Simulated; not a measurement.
# IrPt2: a trial structure relaxed

Aim: relax IrPt2 from this start, MoSi2 (C11b) type (I4/mmm, No. 139), and see where it ends.

Computed with an electronic-structure code (DFT PBE, scalar-relativistic, plane waves, PAW, unless a step's input says otherwise).

## 1. Starting point

Symmetry: I4/mmm, No. 139, tetragonal system. Conventional cell: a = 3.254 Å, b = 3.254 Å, c = 7.984 Å, α = 90.00°, β = 90.00°, γ = 90.00°. Around Ir (site symmetry 4/mmm) lie 10 Pt at 2.65 to 2.67 Å. Pt (site symmetry 4mm) has 5 Pt at 2.63 to 2.67 Å and 5 Ir at 2.65 to 2.67 Å as nearest neighbours.

Structure file:

```
CELL_PARAMETERS angstrom
-1.62722 1.62722 3.99177
1.62722 -1.62722 3.99177
1.62722 1.62722 -3.99177
ATOMIC_POSITIONS crystal
Ir 0.00000 0.00000 0.00000
Pt 0.66500 0.66500 0.00000
Pt 0.33500 0.33500 0.00000
```

## 2. Probe: one point at the start

The input, input.yaml:

```yaml
crystal:
  lattice:
    - [-1.6272168712, 1.6272168712, 3.9917663872]
    - [1.6272168712, -1.6272168712, 3.9917663872]
    - [1.6272168712, 1.6272168712, -3.9917663872]
  atoms:
    - { symbol: Ir, position: [0.0, 0.0, 0.0] }
    - { symbol: Pt, position: [0.665, 0.665, 0.0] }
    - { symbol: Pt, position: [0.335, 0.335, 0.0] }
basis:
  ecutwfc: 420
kpoints:
  mp_grid: { grid: [8, 8, 8] }
hamiltonian:
  xc: pbe
scf:
  occupations: { method: gaussian, width: 0.1 }
  lower_state_search: "off"
output:
  forces: true
  stress: true
  eigenvalues: true
```

The run is started by

```bash
> dft run input.yaml --threads 1 --pin off --max-ram 2560MiB --backend cpu --events-out ev --progress --plain --runs-dir out
```

The log of the run, cut to the lines that bear on the results:

```text
Warning: RAYON_NUM_THREADS=1 ignored (pool sized by the plan → 1); use --threads N
[...]
Pseudopotentials: kind: paw
Pseudopotential: Ir, paw, valence charge 17, recommended cutoff 420 eV (normal), Ir.paw
Pseudopotential: Pt, paw, valence charge 18, recommended cutoff 420 eV (normal), Pt.paw
Functional definition: PBE
[...]
Crystal: 3 atoms, lattice volume = 42.278 Å³
Basis set: ecut = 420 eV, 849 PW (Γ), FFT grids on a1+a3, a2+a3, a3, exchange–correlation on 48×48×64 points (8 copies of the dense FFT grid, shifted against one another)
Bands: 32, of which v1, the nominal top of the filled ones, is band 27 counted from 1 (26 counted from 0)
Symmetry: 16 space group operations
Space group: I4/mmm (ITA 139), of the structure as read, at distance tolerance 3.5e-5 Å
k-points: 59 of 512
[...]
SCF iter   1: F=—  HF=-36980.550038 eV  |F-HF|=—  |Δ(HF+E_count)|=         —  Δρ=8.80e-3  dr2=2.82e-2  ethr=1.77e-3  ⟨swp⟩=5.4  Hψ=6798  notcnv=0
[...]
SCF iter   6: F=-36980.549250 eV  HF=-36980.549250 eV  |F-HF|=6.36e-9  |Δ(HF+E_count)|=   4.87e-8  Δρ=6.54e-6  dr2=1.55e-8  ethr=1.89e-10  ⟨swp⟩=6.2  Hψ=6994  notcnv=0
[...]
SCF converged after 6 iterations
Free energy (F): -36980.549250 eV
[...]
E sigma→0 (E₀):  -36980.542452 eV
Entropy (-TS):   -0.013596 eV (-4.532 meV/atom)
Fermi energy:    25.666164 eV
[...]
--- Forces (eV/Å), atoms counted from 1 ---
  atom   1  Ir     0.00000000     0.00000000    -0.00000000
  atom   2  Pt    -0.00000000     0.00000000     0.03126103
  atom   3  Pt    -0.00000000    -0.00000000    -0.03126103
[...]
--- Stress (GPa, compression-positive) ---
       32.939080       0.000000       0.000000
        0.000000      32.939080       0.000000
       -0.000000      -0.000000      29.712120
  P = ⅓ Tr σ = 31.8634 GPa (318.634 kbar)
--- Band table (eV; the first three rows and the last of 59) ---
[...]
```

Run time: 2.8 s. Hardware: 1 thread of Arm Neoverse V2, shared host; peak memory 0.34 GiB.

Read-out: pressure 31.9 GPa, largest force 0.03 eV/Å, gap on this mesh none (metal). Stress or forces are large, so a loose relaxation on a coarse mesh comes first.

## 3. Rough relaxation on the coarse mesh

Edit input.yaml of step 2 so:

```diff
@@ -22 +22,6 @@
   eigenvalues: true
+relax:
+  adjacent_minimum: "off"
+  f_tol: 0.04
+  max_steps: 70
+  cell: { stress_tol: 0.4 }
```

The run is started by

```bash
> dft run input.yaml --threads 1 --pin off --max-ram 2560MiB --backend cpu --events-out ev --progress --plain --runs-dir out
```

The log of the run:

```text
Warning: RAYON_NUM_THREADS=1 ignored (pool sized by the plan → 1); use --threads N
basis.fft_grid_basis auto: the FFT boxes are laid along the combinations [[1, 0, 1], [0, 1, 1], [0, 0, 1]] of the cell's own vectors, 3.254, 3.254 and 4.608 Å long. The dense box has 24×24×32 points. Along the cell's own vectors, as sized, it would have 32×32×32, 1.78 times as many. Of the 16 symmetry operations that the crystal satisfies within crystal.symmetry.tolerance (time reversal apart; of a slab, those that keep its plane) the dense box along the cell's own vectors carries 16, and the one as laid loses 12 of those. basis.fft_grid_basis: typed keeps the cell's own vectors: state it where this run's energies or levels are differenced outside the engine with another run's, or held beside a run that keeps those vectors.
Engine: dft, aarch64-unknown-linux-gnu
Pseudopotentials: kind: paw
Pseudopotential: Ir, paw, valence charge 17, recommended cutoff 420 eV (normal), Ir.paw
Pseudopotential: Pt, paw, valence charge 18, recommended cutoff 420 eV (normal), Pt.paw
Functional definition: PBE
  parameter kappa = 0.804
  parameter beta = 0.06672455060314922
  exchange = pbe_x(kappa = kappa, mu = beta*pi^2/3)
  correlation = pbe_c(beta = beta)
Crystal: 3 atoms, lattice volume = 42.278 Å³
Basis set: ecut = 420 eV, 849 PW (Γ), FFT grids on a1+a3, a2+a3, a3, exchange–correlation on 48×48×64 points (8 copies of the dense FFT grid, shifted against one another)
Bands: 32, of which v1, the nominal top of the filled ones, is band 27 counted from 1 (26 counted from 0)
Symmetry: 16 space group operations
Space group: I4/mmm (ITA 139), of the structure as read, at distance tolerance 3.5e-5 Å
k-points: 59 of 512
Non-local potential: Ir, projectors of the file, l = 0: 3, l = 1: 2, l = 2: 2, l = 3: 1
Non-local potential: Pt, projectors of the file, l = 0: 3, l = 1: 2, l = 2: 2, l = 3: 1
PAW form: soft (Blöchl's): semilocal exchange-correlation on the pseudo side does not see the compensation charge
PAW one-centre angular grid: Ir, 590 points (default); XC on 64 Gauss nodes
PAW one-centre angular grid: Pt, 590 points (default); XC on 64 Gauss nodes
Initial density: superposition of atomic densities (neutral atoms: chi_scale 0, normalization atom), corrected by the library's trained network
Initial wavefunctions: pseudopotential atomic-orbital guess
Functional: x = pbe(κ = 0.804, μ = 0.2195149727645171), c = pbe(β = 0.06672455060314922)
SCF iter   1: F=—  HF=-36980.550038 eV  |F-HF|=—  |Δ(HF+E_count)|=         —  Δρ=8.80e-3  dr2=2.82e-2  ethr=1.77e-3  ⟨swp⟩=5.4  Hψ=6798  notcnv=0
preconditioner: auto → Kerker (q_TF=auto, 2.833 Å⁻¹)  [metal: Δε(μ)=0.025 eV  Ē_g=8.865 eV  σ=0.100 eV  W_gap=0.14  n_scr=14 (ndim 8)  ℏωp=30.8 eV  f_vac=0.000  D(μ)=2.61/eV (n_scr^D=32)]
SCF iter   2: F=—  HF=-36980.549896 eV  |F-HF|=—  |Δ(HF+E_count)|=   1.42e-4  Δρ=4.59e-3  dr2=8.04e-3  ethr=5.32e-5  ⟨swp⟩=1.7  Hψ=2611  notcnv=0
SCF iter   3: F=—  HF=-36980.549271 eV  |F-HF|=—  |Δ(HF+E_count)|=   6.25e-4  Δρ=5.11e-4  dr2=1.21e-4  ethr=1.52e-5  ⟨swp⟩=1.9  Hψ=2330  notcnv=0
SCF iter   4: F=—  HF=-36980.549242 eV  |F-HF|=—  |Δ(HF+E_count)|=   2.95e-5  Δρ=9.93e-5  dr2=6.19e-6  ethr=2.29e-7  ⟨swp⟩=2.2  Hψ=2658  notcnv=0
SCF iter   5: F=—  HF=-36980.549250 eV  |F-HF|=—  |Δ(HF+E_count)|=   8.67e-6  Δρ=2.91e-5  dr2=4.22e-7  ethr=1.17e-8  ⟨swp⟩=2.4  Hψ=2599  notcnv=0
SCF iter   6: F=-36980.549250 eV  HF=-36980.549250 eV  |F-HF|=6.36e-9  |Δ(HF+E_count)|=   4.87e-8  Δρ=6.54e-6  dr2=1.55e-8  ethr=1.89e-10  ⟨swp⟩=6.2  Hψ=6994  notcnv=0
SCF 1 converged in 6 iterations: F = -36980.549250 eV  dr2 = 1.55e-8
relax step   1: F+E_penalty+E_count = -36980.54925039 eV  Δ(F+E_penalty+E_count) = +0.000e0 eV  max|allowed force component| = 3.126e-2 eV/Å  Δτ_max = 0.0000 Å  P = +31.863 GPa  Ω = 42.278 Å³  (6 SCF iters, dr2 threshold 1.00e-7 eV, accepted)
Crystal: 3 atoms, lattice volume = 48.146 Å³
Basis set: ecut = 420 eV, 917 PW (Γ), FFT grids on a1+a3, a2+a3, a3, exchange–correlation on 48×48×64 points (8 copies of the dense FFT grid, shifted against one another)
Initial density: handed on by an earlier stage of this run
Initial wavefunctions: those handed on with the density
iter 1 solved again at ethr=1.17e-3 eV; its pass at ethr=3.10e-3 eV (dr2=6.22e-1 eV) is discarded
SCF iter   1: F=—  HF=-36980.943366 eV  |F-HF|=—  |Δ(HF+E_count)|=         —  Δρ=2.48e-2  dr2=6.26e-1  ethr=1.17e-3  ⟨swp⟩=1.0  Hψ=8578  notcnv=0
preconditioner: auto → Kerker (q_TF=auto, 2.772 Å⁻¹)  [metal: Δε(μ)=0.010 eV  Ē_g=7.659 eV  σ=0.100 eV  W_gap=0.06  n_scr=14 (ndim 8)  ℏωp=28.8 eV  f_vac=0.000  D(μ)=4.19/eV (n_scr^D=36)]
SCF iter   2: F=—  HF=-36980.896378 eV  |F-HF|=—  |Δ(HF+E_count)|=   4.70e-2  Δρ=1.31e-2  dr2=1.88e-1  ethr=1.17e-3  ⟨swp⟩=1.0  Hψ=1888  notcnv=0
SCF iter   3: F=—  HF=-36980.875859 eV  |F-HF|=—  |Δ(HF+E_count)|=   2.05e-2  Δρ=1.85e-3  dr2=2.37e-3  ethr=3.54e-4  ⟨swp⟩=1.0  Hψ=1913  notcnv=0
SCF iter   4: F=—  HF=-36980.875428 eV  |F-HF|=—  |Δ(HF+E_count)|=   4.31e-4  Δρ=4.17e-4  dr2=9.61e-5  ethr=4.48e-6  ⟨swp⟩=2.4  Hψ=3452  notcnv=0
SCF iter   5: F=—  HF=-36980.875410 eV  |F-HF|=—  |Δ(HF+E_count)|=   1.76e-5  Δρ=1.09e-4  dr2=6.55e-6  ethr=1.81e-7  ⟨swp⟩=1.2  Hψ=1947  notcnv=0
SCF iter   6: F=—  HF=-36980.875410 eV  |F-HF|=—  |Δ(HF+E_count)|=   6.16e-7  Δρ=3.20e-5  dr2=5.80e-7  ethr=1.24e-8  ⟨swp⟩=2.1  Hψ=2603  notcnv=0
SCF iter   7: F=-36980.875410 eV  HF=-36980.875410 eV  |F-HF|=1.80e-9  |Δ(HF+E_count)|=  8.88e-10  Δρ=5.97e-6  dr2=1.03e-8  ethr=5.66e-10  ⟨swp⟩=5.1  Hψ=6510  notcnv=0
SCF 2 converged in 7 iterations: F = -36980.875410 eV  dr2 = 1.03e-8
relax step   2: F+E_penalty+E_count = -36980.87540970 eV  Δ(F+E_penalty+E_count) = -3.262e-1 eV  max|allowed force component| = 9.296e-2 eV/Å  Δτ_max = 0.0026 Å  P = -9.048 GPa  Ω = 48.146 Å³  energy of the carried Pulay correction = -3.430e-3 eV  (7 SCF iters, dr2 threshold 3.00e-7 eV, accepted)
Crystal: 3 atoms, lattice volume = 46.753 Å³
Basis set: ecut = 420 eV, 901 PW (Γ), FFT grids on a1+a3, a2+a3, a3, exchange–correlation on 48×48×64 points (8 copies of the dense FFT grid, shifted against one another)
iter 1 solved again at ethr=5.73e-5 eV; its pass at ethr=3.10e-3 eV (dr2=3.04e-2 eV) is discarded
SCF iter   1: F=—  HF=-36980.929609 eV  |F-HF|=—  |Δ(HF+E_count)|=         —  Δρ=5.53e-3  dr2=2.86e-2  ethr=5.73e-5  ⟨swp⟩=1.0  Hψ=8261  notcnv=0
preconditioner: auto → Kerker (q_TF=auto, 2.786 Å⁻¹)  [metal: Δε(μ)=0.025 eV  Ē_g=7.890 eV  σ=0.100 eV  W_gap=0.14  n_scr=14 (ndim 8)  ℏωp=29.2 eV  f_vac=0.000  D(μ)=3.18/eV (n_scr^D=32)]
SCF iter   2: F=—  HF=-36980.927286 eV  |F-HF|=—  |Δ(HF+E_count)|=   2.32e-3  Δρ=2.94e-3  dr2=8.61e-3  ethr=5.39e-5  ⟨swp⟩=1.0  Hψ=1888  notcnv=0
SCF iter   3: F=—  HF=-36980.926284 eV  |F-HF|=—  |Δ(HF+E_count)|=   1.00e-3  Δρ=4.14e-4  dr2=1.16e-4  ethr=1.62e-5  ⟨swp⟩=1.0  Hψ=1890  notcnv=0
SCF iter   4: F=—  HF=-36980.926266 eV  |F-HF|=—  |Δ(HF+E_count)|=   1.86e-5  Δρ=8.70e-5  dr2=4.63e-6  ethr=2.18e-7  ⟨swp⟩=2.6  Hψ=3082  notcnv=0
iter 5 did not close the SCF: its close was put off for the readings that it lacked (scf_convergence_deferred on its scf_iter line)
SCF iter   5: F=-36980.926265 eV  HF=-36980.926265 eV  |F-HF|=2.72e-8  |Δ(HF+E_count)|=   5.65e-7  Δρ=1.68e-5  dr2=1.40e-7  ethr=8.73e-9  ⟨swp⟩=2.4  Hψ=2661  notcnv=0
SCF iter   6: F=-36980.926265 eV  HF=-36980.926265 eV  |F-HF|=6.56e-9  |Δ(HF+E_count)|=   6.02e-9  Δρ=5.87e-6  dr2=1.78e-8  ethr=2.64e-10  ⟨swp⟩=2.0  Hψ=5745  notcnv=0
SCF 3 converged in 6 iterations: F = -36980.926265 eV  dr2 = 1.78e-8
relax step   3: F+E_penalty+E_count = -36980.92626509 eV  Δ(F+E_penalty+E_count) = -5.086e-2 eV  max|allowed force component| = 1.651e-2 eV/Å  Δτ_max = 0.0014 Å  P = -1.783 GPa  Ω = 46.753 Å³  energy of the carried Pulay correction = -2.617e-3 eV  (6 SCF iters, dr2 threshold 3.00e-7 eV, accepted)
Crystal: 3 atoms, lattice volume = 46.425 Å³
Basis set: ecut = 420 eV, 897 PW (Γ), FFT grids on a1+a3, a2+a3, a3, exchange–correlation on 48×48×64 points (8 copies of the dense FFT grid, shifted against one another)
iter 1 solved again at ethr=3.18e-6 eV; its pass at ethr=3.10e-3 eV (dr2=1.69e-3 eV) is discarded
SCF iter   1: F=—  HF=-36980.928490 eV  |F-HF|=—  |Δ(HF+E_count)|=         —  Δρ=1.36e-3  dr2=1.71e-3  ethr=3.18e-6  ⟨swp⟩=2.4  Hψ=8059  notcnv=0
preconditioner: auto → Kerker (q_TF=auto, 2.789 Å⁻¹)  [metal: Δε(μ)=0.014 eV  Ē_g=7.971 eV  σ=0.100 eV  W_gap=0.08  n_scr=14 (ndim 8)  ℏωp=29.3 eV  f_vac=0.000  D(μ)=3.23/eV (n_scr^D=32)]
SCF iter   2: F=—  HF=-36980.928355 eV  |F-HF|=—  |Δ(HF+E_count)|=   1.34e-4  Δρ=7.13e-4  dr2=5.00e-4  ethr=3.18e-6  ⟨swp⟩=1.0  Hψ=1888  notcnv=0
SCF iter   3: F=—  HF=-36980.928292 eV  |F-HF|=—  |Δ(HF+E_count)|=   6.33e-5  Δρ=1.02e-4  dr2=9.21e-6  ethr=9.43e-7  ⟨swp⟩=1.0  Hψ=1890  notcnv=0
SCF iter   4: F=—  HF=-36980.928288 eV  |F-HF|=—  |Δ(HF+E_count)|=   4.56e-6  Δρ=2.47e-5  dr2=4.29e-7  ethr=1.74e-8  ⟨swp⟩=1.2  Hψ=1913  notcnv=0
iter 5 did not close the SCF: its close was put off for the readings that it lacked (scf_convergence_deferred on its scf_iter line)
SCF iter   5: F=-36980.928287 eV  HF=-36980.928287 eV  |F-HF|=1.35e-8  |Δ(HF+E_count)|=   1.01e-7  Δρ=7.01e-6  dr2=2.65e-8  ethr=8.10e-10  ⟨swp⟩=2.0  Hψ=2548  notcnv=0
SCF iter   6: F=-36980.928287 eV  HF=-36980.928287 eV  |F-HF|=2.55e-10  |Δ(HF+E_count)|=   2.32e-9  Δρ=1.62e-6  dr2=1.17e-9  ethr=4.99e-11  ⟨swp⟩=1.4  Hψ=5204  notcnv=0
SCF 4 converged in 6 iterations: F = -36980.928287 eV  dr2 = 1.17e-9
relax step   4: F+E_penalty+E_count = -36980.92828748 eV  Δ(F+E_penalty+E_count) = -2.022e-3 eV  max|allowed force component| = 6.354e-3 eV/Å  Δτ_max = 0.0004 Å  P = +0.159 GPa  Ω = 46.425 Å³  energy of the carried Pulay correction = -2.418e-3 eV  (6 SCF iters, dr2 threshold 3.00e-7 eV, accepted)
Initial wavefunctions: pseudopotential atomic-orbital guess (no wavefunctions were taken with the density)
iter 1 solved again at ethr=3.13e-8 eV; its pass at ethr=3.10e-3 eV (dr2=1.66e-5 eV) is discarded
SCF iter   1: F=—  HF=-36980.929948 eV  |F-HF|=—  |Δ(HF+E_count)|=         —  Δρ=4.28e-4  dr2=4.77e-6  ethr=3.13e-8  ⟨swp⟩=3.0  Hψ=11237  notcnv=0
preconditioner: auto → Kerker (q_TF=auto, 2.789 Å⁻¹)  [metal: Δε(μ)=0.015 eV  Ē_g=7.973 eV  σ=0.100 eV  W_gap=0.09  n_scr=14 (ndim 8)  ℏωp=29.3 eV  f_vac=0.000  D(μ)=3.26/eV (n_scr^D=32)]
SCF iter   2: F=—  HF=-36980.930042 eV  |F-HF|=—  |Δ(HF+E_count)|=   9.42e-5  Δρ=2.20e-4  dr2=1.25e-6  ethr=9.01e-9  ⟨swp⟩=1.0  Hψ=1888  notcnv=0
SCF iter   3: F=—  HF=-36980.930079 eV  |F-HF|=—  |Δ(HF+E_count)|=   3.71e-5  Δρ=4.82e-6  dr2=3.71e-9  ethr=2.36e-9  ⟨swp⟩=3.0  Hψ=3459  notcnv=0
iter 4 did not close the SCF: its close was put off for the readings that it lacked (scf_convergence_deferred on its scf_iter line)
SCF iter   4: F=-36980.930079 eV  HF=-36980.930079 eV  |F-HF|=9.46e-11  |Δ(HF+E_count)|=   2.71e-9  Δρ=8.17e-7  dr2=1.43e-10  ethr=7.01e-12  ⟨swp⟩=2.3  Hψ=3062  notcnv=0
iter 5 did not close the SCF: its close was put off for the readings that it lacked (scf_convergence_deferred on its scf_iter line)
SCF iter   5: F=-36980.930079 eV  HF=-36980.930079 eV  |F-HF|=7.28e-12  |Δ(HF+E_count)|=  1.46e-10  Δρ=1.63e-7  dr2=7.24e-12  ethr=1.00e-12  ⟨swp⟩=1.0  Hψ=1888  notcnv=0
SCF iter   6: F=-36980.930079 eV  HF=-36980.930079 eV  |F-HF|=1.46e-11  |Δ(HF+E_count)|=  7.28e-12  Δρ=2.02e-8  dr2=1.40e-13  ethr=1.00e-12  ⟨swp⟩=1.0  Hψ=4013  notcnv=0
SCF 5 converged in 6 iterations: F = -36980.930079 eV  dr2 = 1.40e-13
relax step   5: F+E_penalty+E_count = -36980.93007935 eV  Δ(F+E_penalty+E_count) = -1.792e-3 eV  max|allowed force component| = 6.264e-3 eV/Å  Δτ_max = 0.0000 Å  P = +0.131 GPa  Ω = 46.425 Å³  stress off target by 1.34e-1 GPa  SCF on the basis re-selected at this cell (its energy is not comparable with the rows above)  (6 SCF iters)
basis re-selected at this cell: Δ(F+E_penalty+E_count) = -1.792e-3 eV, ΔP = -0.027 GPa vs the last step (what re-selecting the basis moved, of the pressure what is left beyond the Pulay correction that the steps carried, after the strain that the cell walked since its last selection, with what the two solves' SCF thresholds leave and, on support functions, any second-order correction that the steps lacked; it is no measure of the basis error at this ecutwfc). This SCF's stress stands 1.34e-1 GPa from its target on what of the cell is left free (relax.cell.stress_tol is 4.00e-1 GPa) and its largest allowed force component is 6.26e-3 eV/Å (relax.f_tol is 4.00e-2 eV/Å): within both
SCF converged after 6 iterations
Free energy (F): -36980.930079 eV
Harris-Foulkes:  -36980.930079 eV  (|F-HF|=1.46e-11)
Internal energy: -36980.913765 eV  (E = F + TS)
E sigma→0 (E₀):  -36980.921922 eV
Entropy (-TS):   -0.016315 eV (-5.438 meV/atom)
Fermi energy:    22.734682 eV
--- Per-component energies (eV) ---
  E_band       = -406.415149
  E_kinetic    = 1896.936501
  E_local      = -4193.601190  (includes V_loc(G=0)·N_el)
  E_nonlocal   = 471.495837
  E_hartree    = 1566.408863
  E_xc         = -791.111280
  E_vxc        = -905.188040  (∫ρ·V_xc dr)
  E_paw        = -28131.190106  (= ΣΔE_a)
  E_vpaw       = -808.876453  (= ΣTr[D̂ρ^β])
  E_aug_tail   = 0.000466  (compensation charges beyond the density's cutoff)
  E_ewald      = -7799.852855
  E_smearing   = -0.016315  (= −TS)
  E_closure    = 0.000000  (closes the sum)
  Σ components = -36980.930079   (vs F -36980.930079, Δ=0.00e0)
--- Forces (eV/Å), atoms counted from 1 ---
  atom   1  Ir    -0.00000000     0.00000000    -0.00000000
  atom   2  Pt     0.00000000    -0.00000000     0.00626373
  atom   3  Pt     0.00000000    -0.00000000    -0.00626373
  max |Σ_I F_I| component: 4.34e-18 eV/Å
--- Stress (GPa, compression-positive) ---
        0.134176       0.000000       0.000000
        0.000000       0.134176       0.000000
        0.000000       0.000000       0.125686
  P = ⅓ Tr σ = 0.1313 GPa (1.313 kbar)
--- Band table (eV; the first three rows and the last of 59) ---
  k-point 0: bands = ["-75.9145", "-75.8819", "-69.4179", "-30.4016", "-30.1348", "-30.1012", "-30.1012", "-29.9623", "-29.9623", "-26.4656", "-26.1788", "-26.1788", "12.7188", "17.5614", "17.7469", "17.8632", "17.9617", "18.1619", "19.4676", "19.4676", "19.6245", "19.6597", "19.6597", "20.4405", "20.4405", "21.6231", "22.6194", "22.6219", "27.7525", "28.0444", "34.6237", "34.6237"]
  k-point 1: bands = ["-75.9126", "-75.8834", "-69.4177", "-30.4000", "-30.1645", "-30.1077", "-30.0540", "-29.9855", "-29.9625", "-26.4644", "-26.1855", "-26.1829", "13.2518", "17.6139", "17.7286", "17.7874", "17.8073", "18.0272", "19.0166", "19.1195", "19.6110", "19.7205", "19.8565", "20.5135", "20.5233", "22.4270", "22.5783", "23.1549", "28.5327", "28.7445", "31.0728", "31.2265"]
  k-point 2: bands = ["-75.9082", "-75.8872", "-69.4173", "-30.3897", "-30.1794", "-30.1236", "-30.0512", "-29.9958", "-29.9631", "-26.4637", "-26.1971", "-26.1928", "14.4792", "17.0674", "17.2403", "17.8405", "17.8465", "18.5126", "18.9230", "18.9326", "19.5947", "19.6030", "20.6441", "20.9053", "21.5153", "22.0561", "22.8450", "23.0614", "28.2105", "28.6918", "30.5986", "30.6723"]
  k-point 58: bands = ["-75.9049", "-75.8914", "-69.4181", "-30.3108", "-30.2184", "-30.1240", "-30.1240", "-29.9402", "-29.9402", "-26.4776", "-26.1769", "-26.1769", "15.5248", "15.5450", "15.8538", "16.2049", "18.5936", "18.5936", "18.9924", "19.1819", "19.1819", "19.3001", "20.5132", "21.3107", "22.1405", "22.7818", "23.2124", "23.2124", "23.8429", "28.1154", "28.1154", "34.6056"]
--- Relaxed structure (4 steps of the walk, 4 accepted, 1 SCFs on fresh bases) ---
  F+E_penalty+E_count = -36980.93007935 eV   max|allowed force component| = 6.264e-3 eV/Å   (the final SCF, on the basis selected at the relaxed cell)
  cell:  # Å, volume = 46.4247 Å³
    - [-1.689743814988094, 1.689743814988094, 4.064880621332121]
    - [1.689743814988094, -1.689743814988094, 4.064880621332121]
    - [1.689743814988094, 1.689743814988094, -4.064880621332121]
  atoms:
    - { symbol: Ir, position: [5.432192504862505e-20, 5.432192504862613e-20, 5.112634645979577e-34] }
    - { symbol: Pt, position: [0.6644499258618976, 0.6644499258618976, -2.0915843922047908e-34] }
    - { symbol: Pt, position: [0.33555007413810256, 0.33555007413810256, -3.1026757985289323e-34] }
```

Run time: 17 s. Hardware: 1 thread of Arm Neoverse V2, shared host; peak memory 0.35 GiB.

Relaxation path:

| step | energy from step 1 (eV/cell) | largest force component (eV/Å) | pressure (GPa) | volume (Å³) |
| --- | --- | --- | --- | --- |
| 1 | 0.0000 | 0.0313 | 31.86 | 42.28 |
| 2 | -0.3262 | 0.0930 | -9.05 | 48.15 |
| 3 | -0.3770 | 0.0165 | -1.78 | 46.75 |
| 4 | -0.3790 | 0.0064 | 0.16 | 46.42 |
| 5 | -0.3808 | 0.0063 | 0.13 | 46.42 |

Step 1 is the start. Step 5 repeats the geometry before it on a plane-wave basis chosen anew for that cell, so its energy need not be comparable with the rows above.

Lengths and angles in the start's conventional setting:

|  | before | after | change |
| --- | --- | --- | --- |
| a (Å) | 3.254 | 3.379 | +3.8 % |
| b (Å) | 3.254 | 3.379 | +3.8 % |
| c (Å) | 7.984 | 8.130 | +1.8 % |
| volume (Å³/atom) | 14.09 | 15.47 | +9.8 % |
| shortest distance (Å) | 2.635 | 2.674 | +1.5 % |
| space group (0.01 Å) | I4/mmm | I4/mmm | same |

Forces and stress were held to the start's 16 operations: a distortion of lower symmetry was not tested.

[end of part 1 of 2]
